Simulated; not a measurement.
# Ca2HfI: a trial structure relaxed

The task: take a trial cell of Ca2HfI to zero force and stress.

Computed with an electronic-structure code (DFT PBE, scalar-relativistic, plane waves, PAW, unless a step's input says otherwise).

1 further run of the same task is left out (it didn't finish).

**1. The structure to begin with**

Symmetry: P6/mmm, No. 191, hexagonal system. The conventional cell has a = 5.054 Å, b = 5.054 Å, c = 5.017 Å, α = 90.00°, β = 90.00°, γ = 120.00°. Ca (site symmetry -6m2) has 3 Ca at 2.92 Å and 3 Hf at 2.92 Å as nearest neighbours. Around Hf (site symmetry 6/mmm) lie 2 I at 2.51 Å. I (site symmetry 6/mmm) has 2 Hf at 2.51 Å as nearest neighbours.

Coordinates:

```cif
data_structure
_symmetry_space_group_name_H-M 'P 1'
_symmetry_Int_Tables_number 1
_cell_length_a 5.0542
_cell_length_b 5.0542
_cell_length_c 5.0168
_cell_angle_alpha 90.000
_cell_angle_beta 90.000
_cell_angle_gamma 120.000
_cell_volume 110.99
loop_
_atom_site_label
_atom_site_type_symbol
_atom_site_fract_x
_atom_site_fract_y
_atom_site_fract_z
_atom_site_occupancy
Ca1 Ca 0.33333 0.66667 0.50000 1
Ca2 Ca 0.66667 0.33333 0.50000 1
Hf1 Hf 0.00000 0.00000 0.50000 1
I1 I 0.00000 0.00000 0.00000 1
```

The cell is invented: random cell by space group and Wyckoff sites (P6/mmm, No. 191). Lengths come from tabulated atomic sizes and are only a guess.

**2. The guess as it stands, on a coarse mesh**

input.yaml reads:

```yaml
crystal:
  lattice:
    - [5.05420241, 0.0, 0.0]
    - [-2.52710121, 4.37706769, 0.0]
    - [0.0, 0.0, 5.0168489]
  atoms:
    - { symbol: Ca, position: [0.33333333, 0.66666667, 0.5] }
    - { symbol: Ca, position: [0.66666667, 0.33333333, 0.5] }
    - { symbol: Hf, position: [0.0, 0.0, 0.5] }
    - { symbol: I, position: [0.0, 0.0, 0.0] }
basis:
  ecutwfc: 420
kpoints:
  mp_grid: { grid: [6, 6, 4] }
hamiltonian:
  xc: pbe
scf:
  occupations: { method: gaussian, width: 0.1 }
  lower_state_search: "off"
output:
  forces: true
  stress: true
  eigenvalues: true
```

On the command line:

```bash
$ dft run input.yaml --threads 1 --pin off --max-ram 2048MiB --backend cpu --events-out ev --progress --plain --runs-dir out
```

Log, cut to the lines that bear on the results:

```text
Warning: RAYON_NUM_THREADS=1 ignored (pool sized by the plan → 1); use --threads N
[...]
Pseudopotentials: kind: paw
Pseudopotential: Ca, paw, valence charge 10, recommended cutoff 420 eV (normal), Ca.paw
Pseudopotential: Hf, paw, valence charge 26, recommended cutoff 420 eV (normal), Hf.paw
Pseudopotential: I, paw, valence charge 17, recommended cutoff 420 eV (normal), I.paw
Functional definition: PBE
[...]
Crystal: 4 atoms, lattice volume = 110.986 Å³
Basis set: ecut = 420 eV, 2183 PW (Γ), exchange–correlation on 72×72×72 points (8 copies of the dense FFT grid, shifted against one another)
Bands: 38, of which v1, the nominal top of the filled ones, is band 32 counted from 1 (31 counted from 0)
Symmetry: 24 space group operations
Space group: P6/mmm (ITA 191), of the structure as read, at distance tolerance 4.8e-5 Å
k-points: 21 of 144
[...]
SCF iter   1: F=—  HF=-26863.456457 eV  |F-HF|=—  |Δ(HF+E_count)|=         —  Δρ=5.77e-3  dr2=3.54e-2  ethr=1.77e-3  ⟨swp⟩=7.7  Hψ=3682  notcnv=0
[...]
SCF iter   8: F=-26863.457089 eV  HF=-26863.457089 eV  |F-HF|=3.03e-8  |Δ(HF+E_count)|=   1.55e-7  Δρ=5.03e-6  dr2=4.54e-8  ethr=1.59e-10  ⟨swp⟩=10.8  Hψ=4065  notcnv=0
[...]
SCF converged after 8 iterations
Free energy (F): -26863.457089 eV
[...]
E sigma→0 (E₀):  -26863.445683 eV
Entropy (-TS):   -0.022813 eV (-5.703 meV/atom)
Fermi energy:    11.537986 eV
[...]
--- Forces (eV/Å), atoms counted from 1 ---
  atom   1  Ca    -0.00000000    -0.00000000     0.00000000
  atom   2  Ca     0.00000000     0.00000000    -0.00000000
  atom   3  Hf     0.00000000     0.00000000     0.00000000
  atom   4  I      0.00000000    -0.00000000     0.00000000
[...]
--- Stress (GPa, compression-positive) ---
       17.750981       0.000000       0.000000
       -0.000000      17.750981       0.000000
        0.000000       0.000000      24.063617
  P = ⅓ Tr σ = 19.8552 GPa (198.552 kbar)
--- Band table (eV; the first three rows and the last of 21) ---
[...]
```

It took 5.7 s on 1 thread of Arm Neoverse V1, shared host; peak memory 0.41 GiB.

The probe gives pressure 19.9 GPa, largest force 0.00 eV/Å, gap on this mesh none (metal). A cheap, loose relaxation comes first.

**3. Rough relaxation on the coarse mesh**

input.yaml, as its differences from that of step 2:

```diff
@@ -23 +23,6 @@
   eigenvalues: true
+relax:
+  adjacent_minimum: "off"
+  f_tol: 0.04
+  max_steps: 70
+  cell: { stress_tol: 0.4 }
```

On the command line:

```bash
$ dft run input.yaml --threads 1 --pin off --max-ram 2048MiB --backend cpu --events-out ev --progress --plain --runs-dir out
```

Log:

```text
Warning: RAYON_NUM_THREADS=1 ignored (pool sized by the plan → 1); use --threads N
Engine: dft, aarch64-unknown-linux-gnu
[... 5 set-up lines as earlier in the session ...]
  parameter kappa = 0.804
  parameter beta = 0.06672455060314922
  exchange = pbe_x(kappa = kappa, mu = beta*pi^2/3)
  correlation = pbe_c(beta = beta)
Crystal: 4 atoms, lattice volume = 110.986 Å³
Basis set: ecut = 420 eV, 2183 PW (Γ), exchange–correlation on 72×72×72 points (8 copies of the dense FFT grid, shifted against one another)
Bands: 38, of which v1, the nominal top of the filled ones, is band 32 counted from 1 (31 counted from 0)
[... 2 set-up lines as earlier in the session ...]
k-points: 21 of 144
Non-local potential: Ca, projectors of the file, l = 0: 3, l = 1: 2, l = 2: 2
Non-local potential: Hf, projectors of the file, l = 0: 3, l = 1: 2, l = 2: 2, l = 3: 3
Non-local potential: I, projectors of the file, l = 0: 2, l = 1: 2, l = 2: 2, l = 3: 2
PAW form: soft (Blöchl's): semilocal exchange-correlation on the pseudo side does not see the compensation charge
PAW one-centre angular grid: Ca, 110 points (default); XC on 64 Gauss nodes
PAW one-centre angular grid: Hf, 590 points (default); XC on 64 Gauss nodes
PAW one-centre angular grid: I, 590 points (default); XC on 64 Gauss nodes
Initial density: superposition of atomic densities (neutral atoms: chi_scale 0, normalization atom), corrected by the library's trained network
Initial wavefunctions: pseudopotential atomic-orbital guess
Functional: x = pbe(κ = 0.804, μ = 0.2195149727645171), c = pbe(β = 0.06672455060314922)
SCF iter   1: F=—  HF=-26863.456457 eV  |F-HF|=—  |Δ(HF+E_count)|=         —  Δρ=5.77e-3  dr2=3.54e-2  ethr=1.77e-3  ⟨swp⟩=7.7  Hψ=3682  notcnv=0
preconditioner: auto → LDOS  [metal: Δε(μ)=0.043 eV  Ē_g=13.610 eV  σ=0.100 eV  W_gap=0.24  n_scr=20 (ndim 8)  ℏωp=22.6 eV  f_vac=0.101  D(μ)=4.49/eV (n_scr^D=28)  β→1.0]
SCF iter   2: F=—  HF=-26863.456343 eV  |F-HF|=—  |Δ(HF+E_count)|=   1.14e-4  Δρ=2.27e-3  dr2=4.42e-3  ethr=5.61e-5  ⟨swp⟩=2.0  Hψ=1740  notcnv=0  defer=26
SCF iter   3: F=—  HF=-26863.457429 eV  |F-HF|=—  |Δ(HF+E_count)|=   1.09e-3  Δρ=9.07e-4  dr2=9.06e-4  ethr=7.01e-6  ⟨swp⟩=2.0  Hψ=1438  notcnv=0  defer=26
SCF iter   4: F=—  HF=-26863.457307 eV  |F-HF|=—  |Δ(HF+E_count)|=   1.22e-4  Δρ=5.93e-4  dr2=3.85e-4  ethr=1.44e-6  ⟨swp⟩=2.7  Hψ=1474  notcnv=0  defer=26
SCF iter   5: F=—  HF=-26863.457141 eV  |F-HF|=—  |Δ(HF+E_count)|=   1.65e-4  Δρ=2.80e-4  dr2=8.86e-5  ethr=6.10e-7  ⟨swp⟩=2.0  Hψ=1134  notcnv=0  defer=26
SCF iter   6: F=—  HF=-26863.457096 eV  |F-HF|=—  |Δ(HF+E_count)|=   4.53e-5  Δρ=6.96e-5  dr2=7.43e-6  ethr=1.41e-7  ⟨swp⟩=2.0  Hψ=1435  notcnv=0  defer=26
SCF iter   7: F=—  HF=-26863.457090 eV  |F-HF|=—  |Δ(HF+E_count)|=   6.46e-6  Δρ=1.49e-5  dr2=5.30e-7  ethr=1.18e-8  ⟨swp⟩=2.0  Hψ=1435  notcnv=0  defer=26
SCF iter   8: F=-26863.457089 eV  HF=-26863.457089 eV  |F-HF|=3.03e-8  |Δ(HF+E_count)|=   1.55e-7  Δρ=5.03e-6  dr2=4.54e-8  ethr=1.59e-10  ⟨swp⟩=10.8  Hψ=4065  notcnv=0
SCF 1 converged in 8 iterations: F = -26863.457089 eV  dr2 = 4.54e-8
relax step   1: F+E_penalty+E_count = -26863.45708932 eV  Δ(F+E_penalty+E_count) = +0.000e0 eV  max|allowed force component| = 6.476e-17 eV/Å  Δτ_max = 0.0000 Å  P = +19.855 GPa  Ω = 110.986 Å³  (8 SCF iters, dr2 threshold 1.00e-7 eV, accepted)
Crystal: 4 atoms, lattice volume = 125.582 Å³
Basis set: ecut = 420 eV, 2471 PW (Γ), exchange–correlation on 72×72×72 points (8 copies of the dense FFT grid, shifted against one another)
Initial density: handed on by an earlier stage of this run
Initial wavefunctions: those handed on with the density
iter 1 solved again at ethr=2.53e-3 eV; its pass at ethr=3.10e-3 eV (dr2=1.59e0 eV) is discarded
SCF iter   1: F=—  HF=-26865.266854 eV  |F-HF|=—  |Δ(HF+E_count)|=         —  Δρ=1.70e-2  dr2=1.60e0  ethr=2.53e-3  ⟨swp⟩=1.0  Hψ=4544  notcnv=0
preconditioner: auto → LDOS  [metal: Δε(μ)=0.058 eV  Ē_g=13.505 eV  σ=0.100 eV  W_gap=0.32  n_scr=28 (ndim 8)  ℏωp=21.2 eV  f_vac=0.164  D(μ)=5.07/eV (n_scr^D=40)  β→1.0]
SCF iter   2: F=—  HF=-26864.844532 eV  |F-HF|=—  |Δ(HF+E_count)|=   4.22e-1  Δρ=8.56e-3  dr2=1.36e-1  ethr=2.53e-3  ⟨swp⟩=3.1  Hψ=1304  notcnv=0
SCF iter   3: F=—  HF=-26864.856551 eV  |F-HF|=—  |Δ(HF+E_count)|=   1.20e-2  Δρ=3.50e-3  dr2=4.16e-2  ethr=2.16e-4  ⟨swp⟩=2.0  Hψ=1722  notcnv=0  defer=20
SCF iter   4: F=—  HF=-26864.849751 eV  |F-HF|=—  |Δ(HF+E_count)|=   6.80e-3  Δρ=1.27e-3  dr2=1.93e-3  ethr=6.60e-5  ⟨swp⟩=2.0  Hψ=1492  notcnv=0  defer=20
SCF iter   5: F=—  HF=-26864.849122 eV  |F-HF|=—  |Δ(HF+E_count)|=   6.30e-4  Δρ=4.46e-4  dr2=3.73e-4  ethr=3.06e-6  ⟨swp⟩=2.0  Hψ=1437  notcnv=0  defer=20
SCF iter   6: F=—  HF=-26864.848939 eV  |F-HF|=—  |Δ(HF+E_count)|=   1.82e-4  Δρ=1.90e-4  dr2=4.69e-5  ethr=5.93e-7  ⟨swp⟩=2.0  Hψ=1454  notcnv=0  defer=20
SCF iter   7: F=—  HF=-26864.848939 eV  |F-HF|=—  |Δ(HF+E_count)|=   8.07e-7  Δρ=7.13e-5  dr2=1.45e-5  ethr=7.45e-8  ⟨swp⟩=2.0  Hψ=1439  notcnv=0  defer=20
SCF iter   8: F=—  HF=-26864.848938 eV  |F-HF|=—  |Δ(HF+E_count)|=   1.31e-7  Δρ=2.47e-5  dr2=1.87e-6  ethr=2.30e-8  ⟨swp⟩=2.0  Hψ=863  notcnv=0  defer=20
SCF iter   9: F=-26864.848938 eV  HF=-26864.848938 eV  |F-HF|=1.46e-8  |Δ(HF+E_count)|=   1.30e-7  Δρ=5.78e-6  dr2=4.72e-8  ethr=6.35e-10  ⟨swp⟩=11.0  Hψ=4348  notcnv=0
SCF 2 converged in 9 iterations: F = -26864.848938 eV  dr2 = 4.72e-8
relax step   2: F+E_penalty+E_count = -26864.84893829 eV  Δ(F+E_penalty+E_count) = -1.392e0 eV  max|allowed force component| = 5.725e-17 eV/Å  Δτ_max = 0.0000 Å  P = +11.217 GPa  Ω = 125.582 Å³  energy of the carried Pulay correction = -1.586e-3 eV  (9 SCF iters, dr2 threshold 4.00e-7 eV, accepted)
Crystal: 4 atoms, lattice volume = 141.249 Å³
Basis set: ecut = 420 eV, 2737 PW (Γ), exchange–correlation on 72×72×72 points (8 copies of the dense FFT grid, shifted against one another)
iter 1 solved again at ethr=2.11e-3 eV; its pass at ethr=3.10e-3 eV (dr2=1.33e0 eV) is discarded
SCF iter   1: F=—  HF=-26866.041647 eV  |F-HF|=—  |Δ(HF+E_count)|=         —  Δρ=1.43e-2  dr2=1.34e0  ethr=2.11e-3  ⟨swp⟩=1.0  Hψ=4424  notcnv=0
preconditioner: auto → LDOS  [metal: Δε(μ)=0.032 eV  Ē_g=9.440 eV  σ=0.100 eV  W_gap=0.18  n_scr=28 (ndim 8)  ℏωp=16.8 eV  f_vac=0.184  D(μ)=6.11/eV (n_scr^D=58)  β→1.0]
SCF iter   2: F=—  HF=-26865.675725 eV  |F-HF|=—  |Δ(HF+E_count)|=   3.66e-1  Δρ=8.02e-3  dr2=1.22e-1  ethr=2.11e-3  ⟨swp⟩=3.2  Hψ=1298  notcnv=0  defer=1
SCF iter   3: F=—  HF=-26865.702892 eV  |F-HF|=—  |Δ(HF+E_count)|=   2.72e-2  Δρ=3.81e-3  dr2=6.07e-2  ethr=1.94e-4  ⟨swp⟩=2.0  Hψ=1722  notcnv=0  defer=18
SCF iter   4: F=—  HF=-26865.691720 eV  |F-HF|=—  |Δ(HF+E_count)|=   1.12e-2  Δρ=1.51e-3  dr2=4.20e-3  ethr=9.63e-5  ⟨swp⟩=2.1  Hψ=1509  notcnv=0  defer=18
SCF iter   5: F=—  HF=-26865.691256 eV  |F-HF|=—  |Δ(HF+E_count)|=   4.65e-4  Δρ=4.68e-4  dr2=2.60e-4  ethr=6.66e-6  ⟨swp⟩=2.0  Hψ=1442  notcnv=0  defer=18
SCF iter   6: F=—  HF=-26865.691236 eV  |F-HF|=—  |Δ(HF+E_count)|=   2.01e-5  Δρ=3.17e-4  dr2=2.65e-4  ethr=4.12e-7  ⟨swp⟩=3.0  Hψ=1605  notcnv=0  defer=18
SCF iter   7: F=—  HF=-26865.691189 eV  |F-HF|=—  |Δ(HF+E_count)|=   4.63e-5  Δρ=1.83e-4  dr2=9.70e-5  ethr=4.12e-7  ⟨swp⟩=2.0  Hψ=1060  notcnv=0  defer=18
SCF iter   8: F=—  HF=-26865.691175 eV  |F-HF|=—  |Δ(HF+E_count)|=   1.47e-5  Δρ=6.10e-5  dr2=1.49e-5  ethr=1.54e-7  ⟨swp⟩=2.0  Hψ=1395  notcnv=0  defer=18
SCF iter   9: F=—  HF=-26865.691172 eV  |F-HF|=—  |Δ(HF+E_count)|=   3.21e-6  Δρ=1.89e-5  dr2=8.86e-7  ethr=2.36e-8  ⟨swp⟩=2.0  Hψ=1147  notcnv=0  defer=19
SCF iter  10: F=-26865.691172 eV  HF=-26865.691172 eV  |F-HF|=1.34e-8  |Δ(HF+E_count)|=   2.90e-8  Δρ=5.69e-6  dr2=5.55e-8  ethr=6.35e-10  ⟨swp⟩=11.0  Hψ=4277  notcnv=0
SCF 3 converged in 10 iterations: F = -26865.691172 eV  dr2 = 5.55e-8
relax step   3: F+E_penalty+E_count = -26865.69117163 eV  Δ(F+E_penalty+E_count) = -8.422e-1 eV  max|allowed force component| = 8.963e-18 eV/Å  Δτ_max = 0.0000 Å  P = +5.968 GPa  Ω = 141.249 Å³  energy of the carried Pulay correction = -3.050e-3 eV  (10 SCF iters, dr2 threshold 4.00e-7 eV, accepted)
[... 14 lines left out ...]
relax step   4: F+E_penalty+E_count = -26866.12024338 eV  Δ(F+E_penalty+E_count) = -4.291e-1 eV  max|allowed force component| = 1.128e-17 eV/Å  Δτ_max = 0.0000 Å  P = +2.289 GPa  Ω = 157.740 Å³  energy of the carried Pulay correction = -4.403e-3 eV  (9 SCF iters, dr2 threshold 4.00e-7 eV, accepted)
[... 13 lines left out ...]
relax step   5: F+E_penalty+E_count = -26866.20993344 eV  Δ(F+E_penalty+E_count) = -8.969e-2 eV  max|allowed force component| = 1.099e-17 eV/Å  Δτ_max = 0.0000 Å  P = -0.122 GPa  Ω = 170.341 Å³  energy of the carried Pulay correction = -5.326e-3 eV  (8 SCF iters, dr2 threshold 4.00e-7 eV, accepted)
[... 14 lines left out ...]
relax step   6: F+E_penalty+E_count = -26866.29459467 eV  Δ(F+E_penalty+E_count) = -8.466e-2 eV  max|allowed force component| = 2.255e-17 eV/Å  Δτ_max = 0.0000 Å  P = +0.860 GPa  Ω = 170.341 Å³  stress off target by 1.03e0 GPa  SCF on the basis re-selected at this cell (its energy is not comparable with the rows above)  (9 SCF iters)
[... 13 lines left out ...]
relax step   7: F+E_penalty+E_count = -26866.31355936 eV  Δ(F+E_penalty+E_count) = -1.896e-2 eV  max|allowed force component| = 4.481e-18 eV/Å  Δτ_max = 0.0000 Å  P = +0.286 GPa  Ω = 175.271 Å³  energy of the carried Pulay correction = -3.446e-4 eV  (7 SCF iters, dr2 threshold 4.00e-7 eV, accepted)
Basis set: ecut = 420 eV, 3409 PW (Γ), exchange–correlation on 90×90×80 points (8 copies of the dense FFT grid, shifted against one another)
iter 1 solved again at ethr=3.48e-7 eV; its pass at ethr=3.10e-3 eV (dr2=2.19e-4 eV) is discarded
SCF iter   1: F=—  HF=-26866.305189 eV  |F-HF|=—  |Δ(HF+E_count)|=         —  Δρ=2.79e-4  dr2=2.64e-5  ethr=3.48e-7  ⟨swp⟩=4.0  Hψ=5889  notcnv=0
preconditioner: auto → LDOS  [metal: Δε(μ)=0.025 eV  Ē_g=9.489 eV  σ=0.100 eV  W_gap=0.14  n_scr=28 (ndim 8)  ℏωp=15.1 eV  f_vac=0.194  D(μ)=5.58/eV (n_scr^D=40)  β→1.0]
SCF iter   2: F=—  HF=-26866.313837 eV  |F-HF|=—  |Δ(HF+E_count)|=   8.65e-3  Δρ=3.77e-5  dr2=9.66e-6  ethr=4.19e-8  ⟨swp⟩=2.7  Hψ=1195  notcnv=0
SCF iter   3: F=—  HF=-26866.313805 eV  |F-HF|=—  |Δ(HF+E_count)|=   3.13e-5  Δρ=2.83e-5  dr2=4.12e-6  ethr=1.53e-8  ⟨swp⟩=2.0  Hψ=1107  notcnv=0
SCF iter   4: F=—  HF=-26866.313821 eV  |F-HF|=—  |Δ(HF+E_count)|=   1.59e-5  Δρ=2.52e-5  dr2=2.11e-6  ethr=6.54e-9  ⟨swp⟩=2.0  Hψ=1040  notcnv=0
SCF iter   5: F=—  HF=-26866.313869 eV  |F-HF|=—  |Δ(HF+E_count)|=   4.75e-5  Δρ=7.15e-6  dr2=1.69e-7  ethr=3.36e-9  ⟨swp⟩=2.1  Hψ=1021  notcnv=0
SCF iter   6: F=—  HF=-26866.313871 eV  |F-HF|=—  |Δ(HF+E_count)|=   2.64e-6  Δρ=1.83e-6  dr2=9.62e-9  ethr=2.68e-10  ⟨swp⟩=2.2  Hψ=1276  notcnv=0
SCF iter   7: F=—  HF=-26866.313872 eV  |F-HF|=—  |Δ(HF+E_count)|=   6.27e-8  Δρ=1.19e-6  dr2=9.72e-9  ethr=4.06e-12  ⟨swp⟩=8.3  Hψ=3979  notcnv=0
SCF iter   8: F=-26866.313872 eV  HF=-26866.313872 eV  |F-HF|=1.46e-10  |Δ(HF+E_count)|=   1.18e-8  Δρ=2.43e-7  dr2=2.66e-10  ethr=4.06e-12  ⟨swp⟩=3.2  Hψ=3174  notcnv=0
SCF 8 converged in 8 iterations: F = -26866.313872 eV  dr2 = 2.66e-10
relax step   8: F+E_penalty+E_count = -26866.31387152 eV  Δ(F+E_penalty+E_count) = -3.122e-4 eV  max|allowed force component| = 4.626e-18 eV/Å  Δτ_max = 0.0000 Å  P = +0.284 GPa  Ω = 175.271 Å³  stress off target by 3.55e-1 GPa  SCF on the basis re-selected at this cell (its energy is not comparable with the rows above)  (8 SCF iters)
basis re-selected at this cell: Δ(F+E_penalty+E_count) = -3.122e-4 eV, ΔP = -0.002 GPa vs the last step (what re-selecting the basis moved, of the pressure what is left beyond the Pulay correction that the steps carried, after the strain that the cell walked since its last selection, with what the two solves' SCF thresholds leave and, on support functions, any second-order correction that the steps lacked; it is no measure of the basis error at this ecutwfc). The dense FFT grid was sized anew with the basis: this SCF ran on 45×45×40 points, the steps before it on 40×40×40, so part of this shift can come from that change (see relax.cell in the input reference). This SCF's stress stands 3.55e-1 GPa from its target on what of the cell is left free (relax.cell.stress_tol is 4.00e-1 GPa) and its largest allowed force component is 4.63e-18 eV/Å (relax.f_tol is 4.00e-2 eV/Å): within both
SCF converged after 8 iterations
Free energy (F): -26866.313872 eV
Harris-Foulkes:  -26866.313872 eV  (|F-HF|=1.46e-10)
Internal energy: -26866.285967 eV  (E = F + TS)
E sigma→0 (E₀):  -26866.299919 eV
Entropy (-TS):   -0.027905 eV (-6.976 meV/atom)
Fermi energy:    6.569979 eV
--- Per-component energies (eV) ---
  E_band       = -1056.528947
  E_kinetic    = 1165.307883
  E_local      = -12836.990957  (includes V_loc(G=0)·N_el)
  E_nonlocal   = -1207.468389
  E_hartree    = 5838.143821
  E_xc         = -698.642894
  E_vxc        = -731.916611  (∫ρ·V_xc dr)
  E_paw        = -13459.890189  (= ΣΔE_a)
  E_vpaw       = 878.250064  (= ΣTr[D̂ρ^β])
  E_aug_tail   = -0.000040  (compensation charges beyond the density's cutoff)
  E_ewald      = -5666.745201
  E_smearing   = -0.027905  (= −TS)
  E_closure    = 0.000000  (closes the sum)
  Σ components = -26866.313872   (vs F -26866.313872, Δ=0.00e0)
--- Forces (eV/Å), atoms counted from 1 ---
  atom   1  Ca     0.00000000    -0.00000000     0.00000000
  atom   2  Ca    -0.00000000     0.00000000    -0.00000000
  atom   3  Hf     0.00000000     0.00000000     0.00000000
  atom   4  I     -0.00000000     0.00000000     0.00000000
  max |Σ_I F_I| component: 5.13e-30 eV/Å
--- Stress (GPa, compression-positive) ---
        0.354643       0.000000      -0.000000
        0.000000       0.354643       0.000000
       -0.000000       0.000000       0.142508
  P = ⅓ Tr σ = 0.2839 GPa (2.839 kbar)
--- Band table (eV; the first three rows and the last of 21) ---
  k-point 0: bands = ["-56.1539", "-40.4055", "-40.3729", "-40.3729", "-40.3621", "-40.3621", "-35.3606", "-35.3283", "-24.9859", "-24.7302", "-24.7302", "-16.5039", "-16.4657", "-16.3783", "-16.3783", "-16.2163", "-16.2163", "-8.0680", "-6.1511", "-6.1401", "-6.1401", "-6.1350", "-6.1350", "-6.1343", "-6.1333", "1.7397", "2.3389", "2.3389", "2.9496", "6.4513", "6.4513", "6.5524", "6.5524", "6.9924", "7.6731", "7.6731", "7.9218", "8.3950"]
  k-point 1: bands = ["-56.1539", "-40.4061", "-40.3729", "-40.3729", "-40.3621", "-40.3621", "-35.3606", "-35.3283", "-24.9851", "-24.7300", "-24.7300", "-16.5044", "-16.4660", "-16.3782", "-16.3782", "-16.2162", "-16.2162", "-7.9575", "-6.1395", "-6.1395", "-6.1367", "-6.1350", "-6.1350", "-6.1343", "-6.1333", "0.6821", "2.2270", "2.2270", "3.3986", "6.5337", "6.5337", "6.7825", "6.7825", "6.9235", "7.8730", "7.8730", "8.1028", "8.1028"]
  k-point 2: bands = ["-56.1538", "-40.4067", "-40.3729", "-40.3729", "-40.3621", "-40.3621", "-35.3606", "-35.3283", "-24.9844", "-24.7298", "-24.7298", "-16.5049", "-16.4663", "-16.3782", "-16.3782", "-16.2162", "-16.2162", "-7.8407", "-6.1389", "-6.1389", "-6.1351", "-6.1351", "-6.1343", "-6.1333", "-6.1186", "-0.0435", "2.1249", "2.1249", "3.6604", "6.5836", "6.6390", "6.6390", "6.9521", "6.9521", "7.8335", "7.8335", "8.2007", "8.2007"]
  k-point 20: bands = ["-56.1538", "-40.4067", "-40.3729", "-40.3729", "-40.3621", "-40.3621", "-35.3445", "-35.3445", "-24.9844", "-24.7296", "-24.7296", "-16.4856", "-16.4856", "-16.3998", "-16.2971", "-16.2971", "-16.1967", "-7.8320", "-6.1389", "-6.1389", "-6.1350", "-6.1350", "-6.1341", "-6.1334", "-6.1184", "0.0766", "1.9246", "1.9246", "5.1242", "5.2343", "5.2343", "6.9737", "6.9737", "7.4729", "7.8592", "7.8592", "7.9606", "8.7646"]
--- Relaxed structure (6 steps of the walk, 6 accepted, 2 SCFs on fresh bases) ---
  F+E_penalty+E_count = -26866.31387152 eV   max|allowed force component| = 4.626e-18 eV/Å   (the final SCF, on the basis selected at the relaxed cell)
  cell:  # Å, volume = 175.2710 Å³
    - [5.998264168412658, 3.425960366540681e-9, 2.8806892107378114e-17]
    - [-2.999132087173298, 5.194649146742322, -1.4403446067938036e-17]
    - [2.859399231392823e-17, 1.072295778899194e-33, 5.625075032157758]
  atoms:
    - { symbol: Ca, position: [0.3333333333333333, 0.6666666666666666, 0.4999999999999999] }
    - { symbol: Ca, position: [0.6666666666666665, 0.33333333333333326, 0.4999999999999999] }
    - { symbol: Hf, position: [3.851859888774472e-34, 9.8542696238904e-36, 0.4999999999999999] }
    - { symbol: I, position: [-8.760231431150678e-35, -1.6729341751997027e-35, 1.4836824602749686e-67] }
```

Wall time 63 s (1 thread of Arm Neoverse V1, shared host); peak memory 0.49 GiB.

Relaxation path:

| step | energy from step 1 (eV/cell) | largest force component (eV/Å) | pressure (GPa) | volume (Å³) |
| --- | --- | --- | --- | --- |
| 1 | 0.0000 | 0.0000 | 19.86 | 110.99 |
| 2 | -1.3918 | 0.0000 | 11.22 | 125.58 |
| 3 | -2.2341 | 0.0000 | 5.97 | 141.25 |
| 4 | -2.6632 | 0.0000 | 2.29 | 157.74 |
| 5 | -2.7528 | 0.0000 | -0.12 | 170.34 |
| 6 | -2.8375 | 0.0000 | 0.86 | 170.34 |
| 7 | -2.8565 | 0.0000 | 0.29 | 175.27 |
| 8 | -2.8568 | 0.0000 | 0.28 | 175.27 |

Step 1 is the start. Steps 6, 8 each repeat the geometry before them on a plane-wave basis chosen anew, so the energy can jump there without any move.

|  | before | after | change |
| --- | --- | --- | --- |
| a (Å) | 5.054 | 5.998 | +18.7 % |
| b (Å) | 5.054 | 5.998 | +18.7 % |
| c (Å) | 5.017 | 5.625 | +12.1 % |
| volume (Å³/atom) | 27.75 | 43.82 | +57.9 % |
| shortest distance (Å) | 2.508 | 2.813 | +12.1 % |
| space group (0.01 Å) | P6/mmm | P6/mmm | same |

The run keeps the 24 symmetry operations of the start, so it could not have lowered the symmetry.

(Continued in part 2 of 2.)
